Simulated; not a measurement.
# MoS2: the cost of one run

Program: an electronic-structure code. Level of theory: DFT PBE+D3(BJ), scalar-relativistic, plane waves, PAW. These are calculated values, not measurements.

## 1. The system as given

The structure is trigonal, space group P-3m1 (No. 164). Conventional cell: a = 3.513 Å, b = 3.513 Å, c = 32.000 Å, α = 90.00°, β = 90.00°, γ = 120.00°. Mo (site symmetry -3m) has 6 S at 2.52 Å as nearest neighbours. S (site symmetry 3m) is surrounded by 3 Mo at 2.52 Å.

Structure file:

```cif
data_structure
_symmetry_space_group_name_H-M 'P 1'
_symmetry_Int_Tables_number 1
_cell_length_a 3.5127
_cell_length_b 3.5127
_cell_length_c 32.0000
_cell_angle_alpha 90.000
_cell_angle_beta 90.000
_cell_angle_gamma 120.000
_cell_volume 341.94
loop_
_atom_site_label
_atom_site_type_symbol
_atom_site_fract_x
_atom_site_fract_y
_atom_site_fract_z
_atom_site_occupancy
Mo1 Mo 0.00000 0.00000 0.50000 1
S1 S 0.33333 0.66667 0.54655 1
S2 S 0.66667 0.33333 0.45345 1
```

## 6. Setting up the map

Atoms count from 1 in the order of the input.

The upper layer of a bilayer is slid over the lower one; relaxed at each slide: nothing; the origin of the map has S6 above S2; the distance between the facing planes is held at 3.69 Å.

The axes are (1) slide of the upper layer along the first cell vector, from S6 above S2: 6 values from 0.000 to 0.833, periodic; (2) slide of the upper layer along the second cell vector, from S6 above S2: 6 values from 0.000 to 0.833, periodic.

Nothing else is relaxed. Points are written as (first, second).

The two vectors of the plane (Å): (3.135, 0.000, 0.000); (-1.567, 2.715, 0.000).

(The set-up runs are not shown.)

## 7. Grid point (0/6, 0/6) of the map's two axes

input.yaml reads:

```yaml
crystal:
  lattice:
    - [3.1348070056, 0.0, 0.0]
    - [-1.5674035028, 2.7148225028, 0.0]
    - [0.0, 0.0, 23.9377977329]
  atoms:
    - { symbol: Mo, position: [0.0, 0.0, 0.2552218672] }
    - { symbol: S, position: [0.3333333333, 0.6666666667, 0.3224565164] }
    - { symbol: S, position: [0.6666666667, 0.3333333333, 0.187987218] }
    - { symbol: Mo, position: [1.0, 1.0, 0.5438406843] }
    - { symbol: S, position: [0.6666666667, 0.3333333333, 0.6110753335] }
    - { symbol: S, position: [0.3333333333, 0.6666666667, 0.4766060351] }
basis:
  ecutwfc: 420
kpoints:
  mp_grid: { grid: [12, 12, 1] }
hamiltonian:
  xc: pbe
  dispersion: d3bj
scf:
  occupations: { method: gaussian, width: 0.1 }
output:
  forces: true
  eigenvalues: true
efield:
  axis: 3
  dipole_correction: true
  ramp_width: 0.04
```

The run is started by

```sh
$ dft run input.yaml --threads 1 --pin off --max-ram 3072MiB --backend cpu --events-out ev --progress --plain --runs-dir out
```

Q: Estimate wall time and peak memory on 1 thread of Arm Neoverse V2, shared host.

About 8.8 s, with a peak of 0.4 GiB.
